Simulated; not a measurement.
**WO: a scan of the volume**

This session on WO sets out to follow the energy without spin against volume.

Program: an electronic-structure code. Level of theory: DFT r2SCAN+U, scalar-relativistic, plane waves, PAW. These are calculated values, not measurements.

7 further runs of the same task are left out: 7 that didn't finish. Runs told in other sessions of the task aren't counted.

## 1. The system as given

The structure is hexagonal, space group P6_3/mmc (No. 194). Conventional cell: a = 3.295 Å, b = 3.295 Å, c = 5.660 Å, α = 90.00°, β = 90.00°, γ = 120.00°. W (site symmetry -3m) is surrounded by 6 O at 2.37 Å. O (site symmetry -6m2) is surrounded by 6 W at 2.37 Å.

Structure file:

```xyz
4
Lattice="3.2946 0.0000 0.0000 -1.6473 2.8532 0.0000 0.0000 0.0000 5.6595" Properties=species:S:1:pos:R:3 pbc="T T T"
W     0.0000    0.0000    0.0000
W     0.0000    0.0000    2.8298
O     0.0000    1.9021    1.4149
O     1.6473    0.9511    4.2446
```

It is the result of an earlier relaxation at this level (volume 13.30 Å³/atom; gap on the mesh: none (metal), site moments up to 1.4 μB).

The structure is invented: a known structure type filled with these elements, not a reported compound.

## 2. V/V0 = 0.8, start: no spin polarisation

input.yaml

```yaml
crystal:
  lattice:
    - [3.0583929727, 1.0e-10, 0.0]
    - [-1.5291964864, 2.6486460091, 0.0]
    - [0.0, 0.0, 5.2538448962]
  atoms:
    - { symbol: W, position: [0.0, 0.0, 0.0] }
    - { symbol: W, position: [0.0, 0.0, 0.5] }
    - { symbol: O, position: [0.3333333333, 0.6666666667, 0.25] }
    - { symbol: O, position: [0.6666666667, 0.3333333333, 0.75] }
basis:
  ecutwfc: 500
kpoints:
  mp_grid: { grid: [12, 12, 8] }
hamiltonian:
  xc: r2scan
  hubbard: { sites: [{ species: W, l: d, u_eff: 6.2 }] }
scf:
  occupations: { method: gaussian, width: 0.1 }
output:
  forces: true
  stress: true
  eigenvalues: true
```

On the command line:

```bash
> dft run input.yaml --threads 1 --pin off --max-ram 2560MiB --backend cpu --events-out ev --progress --plain --runs-dir out
```

What it wrote (excerpt; [...] marks lines left out):

```text
Warning: RAYON_NUM_THREADS=1 ignored (pool sized by the plan → 1); use --threads N
W: projections on atomic orbitals take those of the free atom [Kr 4d10 4f14] 5s2 5p6 5d4 6s2, of charge +0.00 (hamiltonian.pseudopotentials.projection_atoms); the dataset's partial waves leave at most 6.5e-5 of an orbital's norm unspanned inside its sphere
O: projections on atomic orbitals take those of the free atom [He] 2s2 2p4, of charge +0.00 (hamiltonian.pseudopotentials.projection_atoms); the dataset's partial waves leave at most 1.9e-8 of an orbital's norm unspanned inside its sphere
[...]
Pseudopotentials: kind: paw
Pseudopotential: W, paw, valence charge 14, recommended cutoff 500 eV (meta_gga), W.paw
Pseudopotential: O, paw, valence charge 6, recommended cutoff 500 eV (meta_gga), O.paw
Functional definition: r2SCAN
[...]
Crystal: 4 atoms, lattice volume = 42.559 Å³
Basis set: ecut = 500 eV, 1123 PW (Γ), exchange–correlation on 96×96×160 points (64 copies of the dense FFT grid, shifted against one another)
Bands: 24, of which v1, the nominal top of the filled ones, is band 20 counted from 1 (19 counted from 0)
Symmetry: 24 space group operations
Space group: P63/mmc (ITA 194), of the structure as read, at distance tolerance 3.5e-5 Å
k-points: 95 of 1152
[...]
SCF iter   1: F=—  HF=-21909.792846 eV  |F-HF|=—  |Δ(HF+E_count)|=         —  Δρ=6.28e-2  dr2=5.18e-1  dr2_τ=2.60e-1  ethr=1.30e-3  ⟨swp⟩=1.0  Hψ=25650  notcnv=0
[...]
SCF iter  10: F=-21914.129592 eV  HF=-21914.129592 eV  |F-HF|=5.74e-8  |Δ(HF+E_count)|=   2.47e-7  Δρ=1.63e-5  dr2=7.98e-8  dr2_τ=1.60e-8  ethr=2.50e-10  ⟨swp⟩=9.1  Hψ=13358  notcnv=0
[...]
SCF converged after 10 iterations
Free energy (F): -21914.129592 eV
[...]
E sigma→0 (E₀):  -21914.123973 eV
Entropy (-TS):   -0.011238 eV (-2.810 meV/atom)
Fermi energy:    20.762266 eV
[...]
--- Forces (eV/Å), atoms counted from 1 ---
  atom   1  W      0.00000000    -0.00000000     0.00000000
  atom   2  W      0.00000000    -0.00000000    -0.00000000
  atom   3  O     -0.00000000    -0.00000000     0.00000000
  atom   4  O      0.00000000     0.00000000     0.00000000
[...]
--- Stress (GPa, compression-positive) ---
       -0.356645      -0.000000       0.000000
       -0.000000      -0.356645       0.000000
        0.000000       0.000000      47.049575
  P = ⅓ Tr σ = 15.4454 GPa (154.454 kbar)
--- Band table (eV; the first three rows and the last of 95) ---
[...]
Occupation matrices written to <dir>
```

Run time: 10 s. Hardware: 1 thread of Intel Xeon 6975P-C (Granite Rapids), shared host; peak memory 0.61 GiB.

This run gives -5478.5310 eV/atom at zero smearing, pressure 15.45 GPa and no gap on the mesh. The log warns that the count of filled bands differs between k-points.

## 3. V/V0 = 0.86, start: no spin polarisation

input.yaml, as its differences from that of step 2:

```diff
@@ -2,5 +2,5 @@
   lattice:
-    - [3.0583929727, 1.0e-10, 0.0]
-    - [-1.5291964864, 2.6486460091, 0.0]
-    - [0.0, 0.0, 5.2538448962]
+    - [3.1330171718, 1.0e-10, 0.0]
+    - [-1.5665085859, 2.7132724612, 0.0]
+    - [0.0, 0.0, 5.3820376991]
   atoms:
@@ -23 +23,5 @@
   eigenvalues: true
+  write_density: true
+  write_potential: true
+  elf: true
+  volumetric_format: npy
```

On the command line:

```bash
> dft run input.yaml --threads 1 --pin off --max-ram 2560MiB --backend cpu --events-out ev --progress --plain --runs-dir out
```

What it wrote (excerpt; [...] marks lines left out):

```text
Warning: RAYON_NUM_THREADS=1 ignored (pool sized by the plan → 1); use --threads N
W: projections on atomic orbitals take those of the free atom [Kr 4d10 4f14] 5s2 5p6 5d4 6s2, of charge +0.00 (hamiltonian.pseudopotentials.projection_atoms); the dataset's partial waves leave at most 6.5e-5 of an orbital's norm unspanned inside its sphere
O: projections on atomic orbitals take those of the free atom [He] 2s2 2p4, of charge +0.00 (hamiltonian.pseudopotentials.projection_atoms); the dataset's partial waves leave at most 1.9e-8 of an orbital's norm unspanned inside its sphere
[...]
Pseudopotentials: kind: paw
Pseudopotential: W, paw, valence charge 14, recommended cutoff 500 eV (meta_gga), W.paw
Pseudopotential: O, paw, valence charge 6, recommended cutoff 500 eV (meta_gga), O.paw
Functional definition: r2SCAN
[...]
Crystal: 4 atoms, lattice volume = 45.751 Å³
[...]
SCF iter  11: F=-21914.231840 eV  HF=-21914.231840 eV  |F-HF|=2.54e-8  |Δ(HF+E_count)|=   5.98e-7  Δρ=1.12e-5  dr2=4.39e-8  dr2_τ=2.77e-9  ethr=2.50e-10  ⟨swp⟩=12.4  Hψ=18955  notcnv=0
[...]
SCF converged after 11 iterations
Free energy (F): -21914.231840 eV
[...]
E sigma→0 (E₀):  -21914.225604 eV
Entropy (-TS):   -0.012472 eV (-3.118 meV/atom)
Fermi energy:    18.907531 eV
[...]
--- Forces (eV/Å), atoms counted from 1 ---
  atom   1  W     -0.00000000    -0.00000000     0.00000000
  atom   2  W      0.00000000    -0.00000000    -0.00000000
  atom   3  O      0.00000000    -0.00000000     0.00000000
  atom   4  O      0.00000000     0.00000000     0.00000000
[...]
--- Stress (GPa, compression-positive) ---
      -15.905458       0.000000       0.000000
        0.000000     -15.905458       0.000000
        0.000000       0.000000      20.525056
  P = ⅓ Tr σ = -3.7620 GPa (-37.620 kbar)
--- Band table (eV; the first three rows and the last of 95) ---
[...]
Occupation matrices written to <dir>
```

Wall time 12 s (1 thread of Intel Xeon 6975P-C (Granite Rapids), shared host); peak memory 0.62 GiB.

Density in a lattice plane of the grid's cell (edges 3.13 and 5.38 Å, at 0.000 of the third edge), which holds W.

Ten even steps from '0' (0.21 e/Å³) to '9' (5.17 e/Å³):
```
99841000001489
87420000000247
32100000000012
00000000000000
00000000000000
00000000000000
32100000000012
87520000000257
99841000001489
79952000002599
99841000001489
87520000000257
32100000000012
00000000000000
00000000000000
00000000000000
32100000000012
87420000000247
99841000001489
68952000002598
```
Columns run along the first of these edges and rows up along the second, over one cell in 14 and 20 even steps from the bottom left corner. Atoms in the plane (fractional): W at (0.00, 0.00), W at (0.00, 0.50).

ELF in the same plane.

Values, 12 rows by 6 columns:
```
0.62 0.63 0.18 0.18 0.18 0.63
0.51 0.24 0.18 0.34 0.18 0.24
0.38 0.23 0.31 0.50 0.31 0.23
0.51 0.22 0.17 0.34 0.17 0.22
0.63 0.63 0.18 0.18 0.18 0.63
0.01 0.68 0.29 0.19 0.29 0.68
0.63 0.63 0.18 0.18 0.18 0.63
0.51 0.22 0.17 0.34 0.17 0.22
0.38 0.23 0.31 0.50 0.31 0.23
0.51 0.24 0.18 0.34 0.18 0.24
0.62 0.63 0.18 0.18 0.18 0.63
0.00 0.68 0.30 0.20 0.30 0.68
```
Columns run along the first of these edges and rows up along the second, over one cell in 6 and 12 even steps from the bottom left corner. Atoms in the plane (fractional): W at (0.00, 0.00), W at (0.00, 0.50).

Both are smooth fields of the valence electrons: close to the nuclei they are not physical.

The highest ELF values outside the cores: 0.83 in the shell around O, 0.6 Å from O.

Result: -5478.5564 eV/atom at zero smearing, pressure -3.76 GPa and no gap on the mesh. The log warns that the count of filled bands differs between k-points.

## 4. V/V0 = 0.92, start: no spin polarisation

input.yaml, as its differences from that of step 3:

```diff
@@ -2,5 +2,5 @@
   lattice:
-    - [3.1330171718, 1.0e-10, 0.0]
-    - [-1.5665085859, 2.7132724612, 0.0]
-    - [0.0, 0.0, 5.3820376991]
+    - [3.204246367, 1.0e-10, 0.0]
+    - [-1.6021231836, 2.7749587538, 0.0]
+    - [0.0, 0.0, 5.5043984118]
   atoms:
@@ -23,5 +23 @@
   eigenvalues: true
-  write_density: true
-  write_potential: true
-  elf: true
-  volumetric_format: npy
```

On the command line:

```bash
> dft run input.yaml --threads 1 --pin off --max-ram 2560MiB --backend cpu --events-out ev --progress --plain --runs-dir out
```

What it wrote (excerpt; [...] marks lines left out):

```text
Warning: RAYON_NUM_THREADS=1 ignored (pool sized by the plan → 1); use --threads N
W: projections on atomic orbitals take those of the free atom [Kr 4d10 4f14] 5s2 5p6 5d4 6s2, of charge +0.00 (hamiltonian.pseudopotentials.projection_atoms); the dataset's partial waves leave at most 6.5e-5 of an orbital's norm unspanned inside its sphere
O: projections on atomic orbitals take those of the free atom [He] 2s2 2p4, of charge +0.00 (hamiltonian.pseudopotentials.projection_atoms); the dataset's partial waves leave at most 1.9e-8 of an orbital's norm unspanned inside its sphere
[...]
Pseudopotentials: kind: paw
Pseudopotential: W, paw, valence charge 14, recommended cutoff 500 eV (meta_gga), W.paw
Pseudopotential: O, paw, valence charge 6, recommended cutoff 500 eV (meta_gga), O.paw
Functional definition: r2SCAN
[...]
Crystal: 4 atoms, lattice volume = 48.943 Å³
[...]
SCF iter  12: F=-21914.036068 eV  HF=-21914.036068 eV  |F-HF|=4.03e-8  |Δ(HF+E_count)|=   1.89e-7  Δρ=1.53e-5  dr2=9.82e-8  dr2_τ=8.18e-9  ethr=2.50e-10  ⟨swp⟩=8.2  Hψ=12496  notcnv=0
[...]
SCF converged after 12 iterations
Free energy (F): -21914.036068 eV
[...]
E sigma→0 (E₀):  -21914.028710 eV
Entropy (-TS):   -0.014716 eV (-3.679 meV/atom)
Fermi energy:    17.199394 eV
[...]
--- Forces (eV/Å), atoms counted from 1 ---
  atom   1  W     -0.00000000     0.00000000    -0.00000000
  atom   2  W     -0.00000000    -0.00000000     0.00000000
  atom   3  O      0.00000000     0.00000000     0.00000000
  atom   4  O     -0.00000000    -0.00000000     0.00000000
[...]
--- Stress (GPa, compression-positive) ---
      -24.685300      -0.000000       0.000000
       -0.000000     -24.685300       0.000000
        0.000000       0.000000       9.282453
  P = ⅓ Tr σ = -13.3627 GPa (-133.627 kbar)
--- Band table (eV; the first three rows and the last of 95) ---
[...]
Occupation matrices written to <dir>
```

Run time: 14 s. Hardware: 1 thread of Intel Xeon 6975P-C (Granite Rapids), shared host; peak memory 0.65 GiB.

This run gives -5478.5072 eV/atom at zero smearing, pressure -13.36 GPa and no gap on the mesh. The log warns that the count of filled bands differs between k-points.

(Continued in part 2 of 2.)
